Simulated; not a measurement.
**BPd2: properties at the relaxed cell**

The task here is to estimate one member of a computed series from the others.

Computed with an electronic-structure code (DFT PBE, scalar-relativistic, plane waves, PAW, unless a step's input says otherwise).

1 further run of the same task is left out (set aside as unsound or not needed).

### The system as given

The structure is orthorhombic, space group Pnnm (No. 58). Conventional cell: a = 4.767 Å, b = 5.148 Å, c = 3.156 Å, α = 90.00°, β = 90.00°, γ = 90.00°. Around B (site symmetry 2/m) lie 6 Pd at 2.12 to 2.15 Å. Around Pd (site symmetry m) lie 3 B at 2.12 to 2.15 Å.

As a file:

```
CELL_PARAMETERS angstrom
4.76739 0.00000 0.00000
0.00000 5.14790 0.00000
0.00000 0.00000 3.15603
ATOMIC_POSITIONS crystal
B 0.00000 0.00000 0.00000
B 0.50000 0.50000 0.50000
Pd 0.25593 0.34298 0.00000
Pd 0.74407 0.65702 0.00000
Pd 0.75593 0.15702 0.50000
Pd 0.24407 0.84298 0.50000
```

This cell was relaxed beforehand with the same method: volume 12.91 Å³/atom, gap on the mesh none (metal).

Set-up of the first run:

Contents of input.yaml:

```yaml
crystal:
  lattice:
    - [4.7673922249, 0.0, 0.0]
    - [0.0, 5.1478977747, 0.0]
    - [0.0, 0.0, 3.1560255912]
  atoms:
    - { symbol: B, position: [0.0, 0.0, 0.0] }
    - { symbol: B, position: [0.5, 0.5, 0.5] }
    - { symbol: Pd, position: [0.2559324856, 0.3429776529, 0.0] }
    - { symbol: Pd, position: [0.7440675144, 0.6570223471, 0.0] }
    - { symbol: Pd, position: [0.7559324856, 0.1570223471, 0.5] }
    - { symbol: Pd, position: [0.2440675144, 0.8429776529, 0.5] }
basis:
  ecutwfc: 420
kpoints:
  mp_grid: { grid: [8, 8, 12] }
  band_path:
    path:
      - [[0.0, 0.0, 0.0], [0.5, 0.0, 0.0], [0.5, 0.5, 0.0], [0.0, 0.5, 0.0], [0.0, 0.0, 0.0], [0.0, 0.0, 0.5], [0.5, 0.0, 0.5], [0.5, 0.5, 0.5], [0.0, 0.5, 0.5], [0.0, 0.0, 0.5]]
      - [[0.5, 0.0, 0.0], [0.5, 0.0, 0.5]]
      - [[0.0, 0.5, 0.0], [0.0, 0.5, 0.5]]
      - [[0.5, 0.5, 0.0], [0.5, 0.5, 0.5]]
    npoints: 14
hamiltonian:
  xc: pbe
scf:
  occupations: { method: gaussian, width: 0.1 }
  n_extra_bands: 15
output:
  forces: true
  stress: true
  eigenvalues: true
  populations: true
  dos: { projected: true, de: 0.02, nscf_kmesh: { grid: [12, 12, 18] } }
  bader: true
  write_density: true
  write_potential: true
  elf: true
  volumetric_format: npy
```

Command:

```sh
$ dft run input.yaml --threads 4 --pin off --max-ram 10240MiB --backend cpu --events-out ev --progress --plain --runs-dir out
```

Among the steps run: Bands, states and charges; Relaxing with PBEsol; The cell under LDA; Relaxing with PBE+D3(BJ).

One table of the session follows, with a row left open; its other results are not shown here.

```
functional  a (Å)  b (Å)  c (Å)  volume (Å³/atom)
       PBE  4.767  5.148  3.156             12.91
    PBEsol  4.700  5.083  3.116             12.41
       LDA      ?      ?      ?                 ?
PBE+D3(BJ)  4.704  5.103  3.115             12.46
```

Estimate the missing values for LDA.

**Answer.** a (Å): 4.643; b (Å): 5.055; c (Å): 3.094; volume (Å³/atom): 12.10. In the column «a (Å)» it is the lowest.

To keep in mind: The projections leave out shells that the potentials don't hold, such as empty d states. PBE+D3(BJ) comes nearest to the reported cell (-0.0 %), which holds thermal expansion that these runs lack.

Wall time of the runs with 6 atoms in the input, where recorded: PBE+D3(BJ) cell relaxation, 89 s; PBE cell relaxation, 94 s; PBE single point, 96 s; PBEsol cell relaxation, 1.7 min; LDA cell relaxation, 1.8 min. They ran on 4 threads of Intel Xeon at 2.5 GHz (Skylake/Cascade Lake). The times give a sense of scale, and aren't a controlled comparison. The hosts were shared with other jobs. The program was a development build.
